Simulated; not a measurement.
**BaOs: candidate structures**

Aim: relax 2 candidate structures of BaOs by the same steps and rank them by energy.

Program: an electronic-structure code. Level of theory: DFT PBE, scalar-relativistic, plane waves, PAW. These are calculated values, not measurements.

## (1) The structure to begin with

Symmetry: R-3m, No. 166, trigonal system. Conventional cell: a = 4.237 Å, b = 4.237 Å, c = 10.536 Å, α = 90.00°, β = 90.00°, γ = 120.00°. Ba (site symmetry -3m) has 6 Os at 3.01 Å as nearest neighbours. Os (site symmetry -3m) has 6 Ba at 3.01 Å as nearest neighbours.

Coordinates:

```cif
data_structure
_symmetry_space_group_name_H-M 'R-3m:H'
_symmetry_Int_Tables_number 166
_cell_length_a 4.2373
_cell_length_b 4.2373
_cell_length_c 10.5359
_cell_angle_alpha 90.000
_cell_angle_beta 90.000
_cell_angle_gamma 120.000
_cell_volume 163.82
loop_
_atom_site_label
_atom_site_type_symbol
_atom_site_symmetry_multiplicity
_atom_site_Wyckoff_symbol
_atom_site_fract_x
_atom_site_fract_y
_atom_site_fract_z
_atom_site_occupancy
Ba1 Ba 3 a 0.00000 0.00000 0.00000 1
Os1 Os 3 b 0.66667 0.33333 0.83333 1
```

This is candidate A: FeO type (R-3m, No. 166).

## (2) Probe: one point at the start (candidate A)

Contents of input.yaml:

```yaml
crystal:
  lattice:
    - [2.1186413732, 1.2231981672, 3.5119781912]
    - [-2.1186413732, 1.2231981672, 3.5119781912]
    - [0.0, -2.4463963344, 3.5119781912]
  atoms:
    - { symbol: Ba, position: [0.0, 0.0, 0.0] }
    - { symbol: Os, position: [0.5, 0.5, 0.5] }
basis:
  ecutwfc: 420
kpoints:
  mp_grid: { grid: [6, 6, 6] }
hamiltonian:
  xc: pbe
scf:
  occupations: { method: gaussian, width: 0.1 }
  lower_state_search: "off"
output:
  forces: true
  stress: true
  eigenvalues: true
```

Launch:

```sh
$ dft run input.yaml --threads 1 --pin off --max-ram 2560MiB --backend cpu --events-out ev --progress --plain --runs-dir out
```

The log of the run, shortened:

```text
[...]
SCF converged after 7 iterations
Free energy (F): -17330.055770 eV
[...]
E sigma→0 (E₀):  -17330.039152 eV
Entropy (-TS):   -0.033236 eV (-16.618 meV/atom)
Fermi energy:    12.155618 eV
[...]
--- Forces (eV/Å), atoms counted from 1 ---
  atom   1  Ba    -0.00000000     0.00000000    -0.00000000
  atom   2  Os     0.00000000    -0.00000000     0.00000000
[...]
--- Stress (GPa, compression-positive) ---
        2.291471       0.000000       0.000000
        0.000000       2.291471      -0.000000
        0.000000      -0.000000       3.195662
  P = ⅓ Tr σ = 2.5929 GPa (25.929 kbar)
--- Band table (eV; the first three rows and the last of 32) ---
  k-point 0: bands = ["-72.1686", "-31.6895", "-31.6895", "-31.6814", "-14.0195", "0.9457", "0.9708", "0.9708", "8.6944", "10.5304", "10.5304", "10.6518", "10.7251", "10.7251", "18.2881", "18.7140", "18.7653"]
[...]
```

Wall time 3 s (1 thread of AMD EPYC 7R43 (Zen 3), shared host); peak memory 0.38 GiB.

Read-out: pressure 2.6 GPa, largest force 0.00 eV/Å, gap on this mesh none (metal). By this gap the next run takes a mesh of 18×18×18.

## (3) Relaxing cell and atoms (candidate A)

input.yaml, as its differences from that of step 2:

```diff
@@ -11,3 +11,3 @@
 kpoints:
-  mp_grid: { grid: [6, 6, 6] }
+  mp_grid: { grid: [18, 18, 18] }
 hamiltonian:
@@ -16,3 +16,2 @@
   occupations: { method: gaussian, width: 0.1 }
-  lower_state_search: "off"
 output:
@@ -21 +20,6 @@
   eigenvalues: true
+relax:
+  adjacent_minimum: "off"
+  f_tol: 0.01
+  max_steps: 80
+  cell: { stress_tol: 0.05 }
```

Launch:

```sh
$ dft run input.yaml --threads 1 --pin off --max-ram 2560MiB --backend cpu --events-out ev --progress --plain --runs-dir out
```

The log of the run:

```text
Warning: RAYON_NUM_THREADS=1 ignored (pool sized by the plan → 1); use --threads N
Engine: dft, x86_64-unknown-linux-gnu
Pseudopotentials: kind: paw
Pseudopotential: Ba, paw, valence charge 10, recommended cutoff 420 eV (normal), Ba.paw
Pseudopotential: Os, paw, valence charge 16, recommended cutoff 420 eV (normal), Os.paw
Functional definition: PBE
  parameter kappa = 0.804
  parameter beta = 0.06672455060314922
  exchange = pbe_x(kappa = kappa, mu = beta*pi^2/3)
  correlation = pbe_c(beta = beta)
Crystal: 2 atoms, lattice volume = 54.608 Å³
Basis set: ecut = 420 eV, 1067 PW (Γ), exchange–correlation on 60×60×60 points (8 copies of the dense FFT grid, shifted against one another)
Bands: 17, of which v1, the nominal top of the filled ones, is band 13 counted from 1 (12 counted from 0)
Symmetry: 12 space group operations
Space group: R-3m (ITA 166), of the structure as read, at distance tolerance 3.8e-5 Å
k-points: 580 of 5832
Non-local potential: Ba, projectors of the file, l = 0: 3, l = 1: 2, l = 2: 2, l = 3: 2
Non-local potential: Os, projectors of the file, l = 0: 3, l = 1: 2, l = 2: 2, l = 3: 1
PAW form: soft (Blöchl's): semilocal exchange-correlation on the pseudo side does not see the compensation charge
PAW one-centre angular grid: Ba, 194 points (default); XC on 64 Gauss nodes
PAW one-centre angular grid: Os, 590 points (default); XC on 64 Gauss nodes
Initial density: superposition of atomic densities (neutral atoms: chi_scale 0, normalization atom), corrected by the library's trained network
Initial wavefunctions: pseudopotential atomic-orbital guess
Functional: x = pbe(κ = 0.804, μ = 0.2195149727645171), c = pbe(β = 0.06672455060314922)
SCF iter   1: F=—  HF=-17330.082860 eV  |F-HF|=—  |Δ(HF+E_count)|=         —  Δρ=9.97e-3  dr2=5.21e-2  ethr=1.77e-3  ⟨swp⟩=6.4  Hψ=55606  notcnv=0
preconditioner: auto → Kerker (q_TF=auto, 2.411 Å⁻¹)  [metal: Δε(μ)=0.000 eV  Ē_g=7.669 eV  σ=0.100 eV  W_gap=0.00  n_scr=14 (ndim 8)  ℏωp=20.1 eV  f_vac=0.000  D(μ)=5.38/eV (n_scr^D=64)]
SCF iter   2: F=—  HF=-17330.076712 eV  |F-HF|=—  |Δ(HF+E_count)|=   6.15e-3  Δρ=5.45e-3  dr2=1.56e-2  ethr=2.01e-4  ⟨swp⟩=1.6  Hψ=14902  notcnv=0
SCF iter   3: F=—  HF=-17330.074323 eV  |F-HF|=—  |Δ(HF+E_count)|=   2.39e-3  Δρ=5.79e-4  dr2=1.65e-4  ethr=6.02e-5  ⟨swp⟩=2.1  Hψ=15046  notcnv=0
SCF iter   4: F=—  HF=-17330.074315 eV  |F-HF|=—  |Δ(HF+E_count)|=   7.97e-6  Δρ=2.14e-4  dr2=4.27e-5  ethr=6.35e-7  ⟨swp⟩=2.6  Hψ=16774  notcnv=0
SCF iter   5: F=—  HF=-17330.074313 eV  |F-HF|=—  |Δ(HF+E_count)|=   2.27e-6  Δρ=7.97e-5  dr2=3.09e-6  ethr=1.64e-7  ⟨swp⟩=2.1  Hψ=12442  notcnv=0
SCF iter   6: F=—  HF=-17330.074313 eV  |F-HF|=—  |Δ(HF+E_count)|=   6.39e-7  Δρ=2.98e-5  dr2=4.37e-7  ethr=1.19e-8  ⟨swp⟩=2.1  Hψ=16621  notcnv=0
SCF iter   7: F=-17330.074313 eV  HF=-17330.074313 eV  |F-HF|=9.27e-9  |Δ(HF+E_count)|=   1.28e-8  Δρ=6.65e-6  dr2=1.97e-8  ethr=3.85e-10  ⟨swp⟩=5.9  Hψ=39460  notcnv=0
SCF 1 converged in 7 iterations: F = -17330.074313 eV  dr2 = 1.97e-8
relax step   1: F+E_penalty+E_count = -17330.07431345 eV  Δ(F+E_penalty+E_count) = +0.000e0 eV  max|allowed force component| = 1.015e-28 eV/Å  Δτ_max = 0.0000 Å  P = +2.274 GPa  Ω = 54.608 Å³  (7 SCF iters, dr2 threshold 1.00e-7 eV, accepted)
Crystal: 2 atoms, lattice volume = 58.126 Å³
Basis set: ecut = 420 eV, 1135 PW (Γ), exchange–correlation on 60×60×60 points (8 copies of the dense FFT grid, shifted against one another)
Initial density: handed on by an earlier stage of this run
Initial wavefunctions: those handed on with the density
iter 1 solved again at ethr=3.88e-5 eV; its pass at ethr=3.10e-3 eV (dr2=1.01e-2 eV) is discarded
SCF iter   1: F=—  HF=-17330.109693 eV  |F-HF|=—  |Δ(HF+E_count)|=         —  Δρ=4.96e-3  dr2=1.00e-2  ethr=3.88e-5  ⟨swp⟩=2.3  Hψ=73767  notcnv=0
preconditioner: auto → Kerker (q_TF=auto, 2.386 Å⁻¹)  [metal: Δε(μ)=0.000 eV  Ē_g=7.514 eV  σ=0.100 eV  W_gap=0.00  n_scr=14 (ndim 8)  ℏωp=19.5 eV  f_vac=0.000  D(μ)=6.40/eV (n_scr^D=76)]
SCF iter   2: F=—  HF=-17330.108120 eV  |F-HF|=—  |Δ(HF+E_count)|=   1.57e-3  Δρ=2.41e-3  dr2=2.95e-3  ethr=3.86e-5  ⟨swp⟩=1.5  Hψ=10412  notcnv=0
SCF iter   3: F=—  HF=-17330.107417 eV  |F-HF|=—  |Δ(HF+E_count)|=   7.04e-4  Δρ=5.48e-4  dr2=2.19e-4  ethr=1.13e-5  ⟨swp⟩=2.5  Hψ=15878  notcnv=0
SCF iter   4: F=—  HF=-17330.107361 eV  |F-HF|=—  |Δ(HF+E_count)|=   5.56e-5  Δρ=1.82e-4  dr2=1.03e-5  ethr=8.43e-7  ⟨swp⟩=2.2  Hψ=16119  notcnv=0
SCF iter   5: F=—  HF=-17330.107365 eV  |F-HF|=—  |Δ(HF+E_count)|=   3.61e-6  Δρ=2.80e-5  dr2=3.38e-7  ethr=3.96e-8  ⟨swp⟩=2.2  Hψ=16352  notcnv=0
SCF iter   6: F=-17330.107365 eV  HF=-17330.107365 eV  |F-HF|=3.38e-9  |Δ(HF+E_count)|=   2.28e-7  Δρ=5.28e-6  dr2=1.68e-8  ethr=7.69e-10  ⟨swp⟩=7.2  Hψ=54639  notcnv=0
SCF 2 converged in 6 iterations: F = -17330.107365 eV  dr2 = 1.68e-8
relax step   2: F+E_penalty+E_count = -17330.10736473 eV  Δ(F+E_penalty+E_count) = -3.305e-2 eV  max|allowed force component| = 1.348e-28 eV/Å  Δτ_max = 0.0000 Å  P = +0.523 GPa  Ω = 58.126 Å³  energy of the carried Pulay correction = -3.062e-4 eV  (6 SCF iters, dr2 threshold 2.00e-7 eV, accepted)
Crystal: 2 atoms, lattice volume = 60.377 Å³
Basis set: ecut = 420 eV, 1183 PW (Γ), exchange–correlation on 60×60×60 points (8 copies of the dense FFT grid, shifted against one another)
iter 1 solved again at ethr=1.16e-4 eV; its pass at ethr=3.10e-3 eV (dr2=3.01e-2 eV) is discarded
SCF iter   1: F=—  HF=-17330.140403 eV  |F-HF|=—  |Δ(HF+E_count)|=         —  Δρ=8.58e-3  dr2=3.00e-2  ethr=1.16e-4  ⟨swp⟩=2.0  Hψ=78570  notcnv=0
preconditioner: auto → Kerker (q_TF=auto, 2.371 Å⁻¹)  [metal: Δε(μ)=0.001 eV  Ē_g=7.422 eV  σ=0.100 eV  W_gap=0.00  n_scr=14 (ndim 8)  ℏωp=19.1 eV  f_vac=0.000  D(μ)=6.94/eV (n_scr^D=100)]
SCF iter   2: F=—  HF=-17330.134962 eV  |F-HF|=—  |Δ(HF+E_count)|=   5.44e-3  Δρ=2.80e-3  dr2=3.19e-3  ethr=1.15e-4  ⟨swp⟩=1.5  Hψ=10247  notcnv=0
SCF iter   3: F=—  HF=-17330.134603 eV  |F-HF|=—  |Δ(HF+E_count)|=   3.59e-4  Δρ=8.87e-4  dr2=4.29e-4  ethr=1.23e-5  ⟨swp⟩=2.7  Hψ=16137  notcnv=0
SCF iter   4: F=—  HF=-17330.134575 eV  |F-HF|=—  |Δ(HF+E_count)|=   2.81e-5  Δρ=1.61e-4  dr2=1.23e-5  ethr=1.65e-6  ⟨swp⟩=2.4  Hψ=16510  notcnv=0
SCF iter   5: F=—  HF=-17330.134577 eV  |F-HF|=—  |Δ(HF+E_count)|=   2.07e-6  Δρ=3.54e-5  dr2=5.10e-7  ethr=4.74e-8  ⟨swp⟩=2.1  Hψ=17268  notcnv=0
SCF iter   6: F=-17330.134577 eV  HF=-17330.134577 eV  |F-HF|=4.49e-9  |Δ(HF+E_count)|=   1.06e-7  Δρ=8.06e-6  dr2=5.04e-8  ethr=7.69e-10  ⟨swp⟩=8.6  Hψ=61292  notcnv=0
SCF 3 converged in 6 iterations: F = -17330.134577 eV  dr2 = 5.04e-8
relax step   3: F+E_penalty+E_count = -17330.13457701 eV  Δ(F+E_penalty+E_count) = -2.721e-2 eV  max|allowed force component| = 1.010e-28 eV/Å  Δτ_max = 0.0000 Å  P = -0.421 GPa  Ω = 60.377 Å³  energy of the carried Pulay correction = -4.921e-4 eV  (6 SCF iters, dr2 threshold 2.00e-7 eV, accepted)
[... from here on, the SCF cycles and remarks between the steps are left out ...]
relax step   4: F+E_penalty+E_count = -17330.19928503 eV  Δ(F+E_penalty+E_count) = -6.471e-2 eV  max|allowed force component| = 7.363e-29 eV/Å  Δτ_max = 0.0000 Å  P = -0.938 GPa  Ω = 60.902 Å³  energy of the carried Pulay correction = -5.338e-4 eV  (6 SCF iters, dr2 threshold 2.00e-7 eV, accepted)
relax step   5: F+E_penalty+E_count = -17330.32913670 eV  Δ(F+E_penalty+E_count) = -1.299e-1 eV  max|allowed force component| = 2.524e-29 eV/Å  Δτ_max = 0.0000 Å  P = -1.177 GPa  Ω = 59.263 Å³  energy of the carried Pulay correction = -3.995e-4 eV  (8 SCF iters, dr2 threshold 2.00e-7 eV, accepted)
relax step   6: F+E_penalty+E_count = -17330.51678978 eV  Δ(F+E_penalty+E_count) = -1.877e-1 eV  max|allowed force component| = 5.259e-31 eV/Å  Δτ_max = 0.0000 Å  P = -1.012 GPa  Ω = 55.770 Å³  energy of the carried Pulay correction = -1.006e-4 eV  (7 SCF iters, dr2 threshold 2.00e-7 eV, accepted)
relax step   7: F+E_penalty+E_count = -17330.68498478 eV  Δ(F+E_penalty+E_count) = -1.682e-1 eV  max|allowed force component| = 1.052e-30 eV/Å  Δτ_max = 0.0000 Å  P = -0.306 GPa  Ω = 51.772 Å³  energy of the carried Pulay correction = +2.653e-4 eV  (7 SCF iters, dr2 threshold 2.00e-7 eV, accepted)
relax step   8: F+E_penalty+E_count = -17330.75932868 eV  Δ(F+E_penalty+E_count) = -7.434e-2 eV  max|allowed force component| = 6.784e-29 eV/Å  Δτ_max = 0.0000 Å  P = -0.375 GPa  Ω = 48.914 Å³  energy of the carried Pulay correction = +5.444e-4 eV  (7 SCF iters, dr2 threshold 2.00e-7 eV, accepted)
relax step   9: F+E_penalty+E_count = -17330.76043784 eV  Δ(F+E_penalty+E_count) = -1.109e-3 eV  max|allowed force component| = 2.104e-30 eV/Å  Δτ_max = 0.0000 Å  P = +0.581 GPa  Ω = 48.161 Å³  energy of the carried Pulay correction = +6.204e-4 eV  (6 SCF iters, dr2 threshold 2.00e-7 eV, accepted)
relax step  10: F+E_penalty+E_count = -17330.76087434 eV  Δ(F+E_penalty+E_count) = -4.365e-4 eV  max|allowed force component| = 2.209e-29 eV/Å  Δτ_max = 0.0000 Å  P = -0.276 GPa  Ω = 48.147 Å³  energy of the carried Pulay correction = +6.220e-4 eV  (6 SCF iters, dr2 threshold 2.00e-7 eV, accepted)
relax step  11: F+E_penalty+E_count = -17330.76143463 eV  Δ(F+E_penalty+E_count) = -5.603e-4 eV  max|allowed force component| = 1.052e-30 eV/Å  Δτ_max = 0.0000 Å  P = +0.002 GPa  Ω = 48.224 Å³  energy of the carried Pulay correction = +6.141e-4 eV  (5 SCF iters, dr2 threshold 2.00e-7 eV, accepted)
relax step  12: F+E_penalty+E_count = -17330.90741093 eV  Δ(F+E_penalty+E_count) = -1.460e-1 eV  max|allowed force component| = 8.677e-30 eV/Å  Δτ_max = 0.0000 Å  P = +3.459 GPa  Ω = 48.224 Å³  stress off target by 9.70e0 GPa  SCF on the basis re-selected at this cell (its energy is not comparable with the rows above)  (8 SCF iters)
relax step  13: F+E_penalty+E_count = -17330.99131305 eV  Δ(F+E_penalty+E_count) = -8.390e-2 eV  max|allowed force component| = 7.152e-29 eV/Å  Δτ_max = 0.0000 Å  P = +2.134 GPa  Ω = 48.069 Å³  energy of the carried Pulay correction = +6.216e-5 eV  (6 SCF iters, dr2 threshold 2.00e-7 eV, accepted)
relax step  14: F+E_penalty+E_count = -17331.03036802 eV  Δ(F+E_penalty+E_count) = -3.905e-2 eV  max|allowed force component| = 6.732e-29 eV/Å  Δτ_max = 0.0000 Å  P = +0.456 GPa  Ω = 48.061 Å³  energy of the carried Pulay correction = +1.076e-4 eV  (7 SCF iters, dr2 threshold 2.00e-7 eV, accepted)
relax step  15: F+E_penalty+E_count = -17331.03201605 eV  Δ(F+E_penalty+E_count) = -1.648e-3 eV  max|allowed force component| = 2.524e-29 eV/Å  Δτ_max = 0.0000 Å  P = +0.034 GPa  Ω = 48.065 Å³  energy of the carried Pulay correction = +1.182e-4 eV  (6 SCF iters, dr2 threshold 2.00e-7 eV, accepted)
relax step  16: F+E_penalty+E_count = -17331.03201286 eV  Δ(F+E_penalty+E_count) = +3.182e-6 eV  max|allowed force component| = 2.104e-30 eV/Å  Δτ_max = 0.0000 Å  P = -0.023 GPa  Ω = 48.102 Å³  energy of the carried Pulay correction = +1.139e-4 eV  (5 SCF iters, dr2 threshold 7.71e-9 eV, accepted)
relax step  17: F+E_penalty+E_count = -17331.03230247 eV  Δ(F+E_penalty+E_count) = -2.896e-4 eV  max|allowed force component| = 6.311e-29 eV/Å  Δτ_max = 0.0000 Å  P = +0.013 GPa  Ω = 48.102 Å³  stress off target by 6.54e-2 GPa  SCF on the basis re-selected at this cell (its energy is not comparable with the rows above)  (6 SCF iters)
relax step  18: F+E_penalty+E_count = -17331.03231237 eV  Δ(F+E_penalty+E_count) = -9.904e-6 eV  max|allowed force component| = 5.049e-29 eV/Å  Δτ_max = 0.0000 Å  P = +0.000 GPa  Ω = 48.091 Å³  energy of the carried Pulay correction = +2.348e-6 eV  (5 SCF iters, dr2 threshold 1.07e-8 eV, accepted)
iter 1 solved again at ethr=1.97e-6 eV; its pass at ethr=3.10e-3 eV (dr2=5.12e-4 eV) is discarded
SCF iter   1: F=—  HF=-17331.032307 eV  |F-HF|=—  |Δ(HF+E_count)|=         —  Δρ=3.58e-5  dr2=1.37e-8  ethr=1.97e-6  ⟨swp⟩=3.3  Hψ=80464  notcnv=0
eigensolver tolerance schedule: the retry pair's looser diagonalisation over-reported the residual by 37358.27 of it (diagonalisation noise at an unbounded share of the residual, at the tolerance the schedule requests for it); recorded, not acted on — ethr = c·dr2/N_el stays at c = 1.0e-1
preconditioner: auto → Kerker (q_TF=auto, 2.463 Å⁻¹)  [metal: Δε(μ)=0.001 eV  Ē_g=8.058 eV  σ=0.100 eV  W_gap=0.01  n_scr=14 (ndim 8)  ℏωp=21.4 eV  f_vac=0.000  D(μ)=3.21/eV (n_scr^D=28)]
SCF iter   2: F=—  HF=-17331.032309 eV  |F-HF|=—  |Δ(HF+E_count)|=   1.92e-6  Δρ=1.82e-5  dr2=4.73e-9  ethr=5.27e-11  ⟨swp⟩=4.3  Hψ=26657  notcnv=0
SCF iter   3: F=—  HF=-17331.032310 eV  |F-HF|=—  |Δ(HF+E_count)|=   7.62e-7  Δρ=2.28e-6  dr2=2.30e-9  ethr=1.82e-11  ⟨swp⟩=2.0  Hψ=14071  notcnv=0
SCF iter   4: F=—  HF=-17331.032310 eV  |F-HF|=—  |Δ(HF+E_count)|=   5.56e-9  Δρ=3.78e-7  dr2=9.25e-11  ethr=8.86e-12  ⟨swp⟩=2.1  Hψ=13401  notcnv=0
SCF iter   5: F=—  HF=-17331.032310 eV  |F-HF|=—  |Δ(HF+E_count)|=  1.82e-11  Δρ=1.51e-7  dr2=2.71e-11  ethr=1.00e-12  ⟨swp⟩=7.2  Hψ=49627  notcnv=0
SCF iter   6: F=-17331.032310 eV  HF=-17331.032310 eV  |F-HF|=1.09e-11  |Δ(HF+E_count)|=  7.28e-12  Δρ=5.11e-8  dr2=2.68e-12  ethr=1.00e-12  ⟨swp⟩=5.0  Hψ=42038  notcnv=0
SCF 19 converged in 6 iterations: F = -17331.032310 eV  dr2 = 2.68e-12
relax step  19: F+E_penalty+E_count = -17331.03230990 eV  Δ(F+E_penalty+E_count) = +2.472e-6 eV  max|allowed force component| = 5.049e-29 eV/Å  Δτ_max = 0.0000 Å  P = +0.001 GPa  Ω = 48.091 Å³  stress off target by 1.38e-3 GPa  SCF on the basis re-selected at this cell (its energy is not comparable with the rows above)  (6 SCF iters)
basis re-selected at this cell: Δ(F+E_penalty+E_count) = +2.472e-6 eV, ΔP = +0.000 GPa vs the last step (what re-selecting the basis moved, of the pressure what is left beyond the Pulay correction that the steps carried, after the strain that the cell walked since its last selection, with what the two solves' SCF thresholds leave and, on support functions, any second-order correction that the steps lacked; it is no measure of the basis error at this ecutwfc). This SCF's stress stands 1.38e-3 GPa from its target on what of the cell is left free (relax.cell.stress_tol is 5.00e-2 GPa) and its largest allowed force component is 5.05e-29 eV/Å (relax.f_tol is 1.00e-2 eV/Å): within both
SCF converged after 6 iterations
Free energy (F): -17331.032310 eV
Harris-Foulkes:  -17331.032310 eV  (|F-HF|=1.09e-11)
Internal energy: -17331.016269 eV  (E = F + TS)
E sigma→0 (E₀):  -17331.024289 eV
Entropy (-TS):   -0.016041 eV (-8.020 meV/atom)
Fermi energy:    14.994655 eV
--- Per-component energies (eV) ---
  E_band       = -191.833580
  E_kinetic    = 736.085270
  E_local      = -1603.307117  (includes V_loc(G=0)·N_el)
  E_nonlocal   = 56.615653
  E_hartree    = 642.119770
  E_xc         = -434.724613
  E_vxc        = -419.727735  (∫ρ·V_xc dr)
  E_paw        = -14238.164514  (= ΣΔE_a)
  E_vpaw       = -245.739169  (= ΣTr[D̂ρ^β])
  E_aug_tail   = -0.000079  (compensation charges beyond the density's cutoff)
  E_ewald      = -2489.640640
  E_smearing   = -0.016041  (= −TS)
  E_closure    = 0.000000  (closes the sum)
  Σ components = -17331.032310   (vs F -17331.032310, Δ=0.00e0)
--- Forces (eV/Å), atoms counted from 1 ---
  atom   1  Ba     0.00000000     0.00000000    -0.00000000
  atom   2  Os     0.00000000    -0.00000000    -0.00000000
  max |Σ_I F_I| component: 1.68e-28 eV/Å
--- Stress (GPa, compression-positive) ---
        0.000144       0.000000      -0.000000
        0.000000       0.000144      -0.000000
       -0.000000      -0.000000       0.001381
  P = ⅓ Tr σ = 0.0006 GPa (0.006 kbar)
--- Band table (eV; the first three rows and the last of 580) ---
  k-point 0: bands = ["-69.9201", "-29.4241", "-29.4241", "-29.1242", "-12.8503", "1.9827", "3.8928", "3.8928", "9.7598", "13.1884", "13.9734", "13.9734", "14.7657", "14.7657", "16.7907", "19.2926", "19.2926"]
  k-point 1: bands = ["-69.9200", "-29.4268", "-29.4248", "-29.1238", "-12.8294", "1.9993", "3.7395", "3.8606", "9.8483", "13.2813", "13.9276", "14.0216", "14.7286", "14.7840", "16.8815", "18.8243", "19.3725"]
  k-point 2: bands = ["-69.9198", "-29.4345", "-29.4268", "-29.1228", "-12.7686", "2.0478", "3.3231", "3.7698", "10.1040", "13.5044", "13.8091", "14.1634", "14.6298", "14.8317", "17.0858", "18.2585", "18.9899"]
  k-point 579: bands = ["-69.9201", "-29.4242", "-29.4242", "-29.1251", "-12.8264", "1.5720", "3.8688", "3.8688", "11.3108", "14.1367", "14.1367", "14.7746", "14.8551", "15.1749", "15.1749", "17.0083", "18.3943"]
--- Relaxed structure (16 steps of the walk, 16 accepted, 3 SCFs on fresh bases) ---
  F+E_penalty+E_count = -17331.03230990 eV   max|allowed force component| = 5.049e-29 eV/Å   (the final SCF, on the basis selected at the relaxed cell)
  cell:  # Å, volume = 48.0906 Å³
    - [1.6597458405396985, 0.9582547078219563, 5.039491166278591]
    - [-1.6597458405396985, 0.9582547078219563, 5.039491166278591]
    - [-3.607018669648399e-33, -1.916509415643913, 5.039491166278591]
  atoms:
    - { symbol: Ba, position: [4.943766329491785e-35, 4.831319964206127e-35, 4.867362131188633e-35] }
    - { symbol: Os, position: [0.49999999999999994, 0.49999999999999994, 0.49999999999999994] }
```

It took 15 min on 1 thread of AMD EPYC 7R43 (Zen 3), shared host; peak memory 0.91 GiB.

The steps of the relaxation:

```csv
step,energy from step 1 (eV/cell),largest force component (eV/Å),pressure (GPa),volume (Å³)
1,0.0000,0.0000,2.27,54.61
2,-0.0331,0.0000,0.52,58.13
3,-0.0603,0.0000,-0.42,60.38
4,-0.1250,0.0000,-0.94,60.90
5,-0.2548,0.0000,-1.18,59.26
6,-0.4425,0.0000,-1.01,55.77
7,-0.6107,0.0000,-0.31,51.77
8,-0.6850,0.0000,-0.37,48.91
9,-0.6861,0.0000,0.58,48.16
10,-0.6866,0.0000,-0.28,48.15
11,-0.6871,0.0000,0.00,48.22
12,-0.8331,0.0000,3.46,48.22
13,-0.9170,0.0000,2.13,48.07
14,-0.9561,0.0000,0.46,48.06
15,-0.9577,0.0000,0.03,48.07
16,-0.9577,0.0000,-0.02,48.10
17,-0.9580,0.0000,0.01,48.10
18,-0.9580,0.0000,0.00,48.09
19,-0.9580,0.0000,0.00,48.09
```

Step 1 is the start. Steps 12, 17, 19 each repeat the geometry before them on a plane-wave basis chosen anew, so the energy can jump there without any move.

Lengths and angles in the start's conventional setting:

|  | before | after | change |
| --- | --- | --- | --- |
| a (Å) | 4.237 | 3.319 | -21.7 % |
| b (Å) | 4.237 | 3.319 | -21.7 % |
| c (Å) | 10.536 | 15.118 | +43.5 % |
| volume (Å³/atom) | 27.30 | 24.05 | -11.9 % |
| shortest distance (Å) | 3.011 | 3.166 | +5.1 % |
| space group (0.01 Å) | R-3m | R-3m | same |

Forces and stress were held to the start's 12 operations: a distortion of lower symmetry was not tested.

(Part 1 of 3 ends here.)
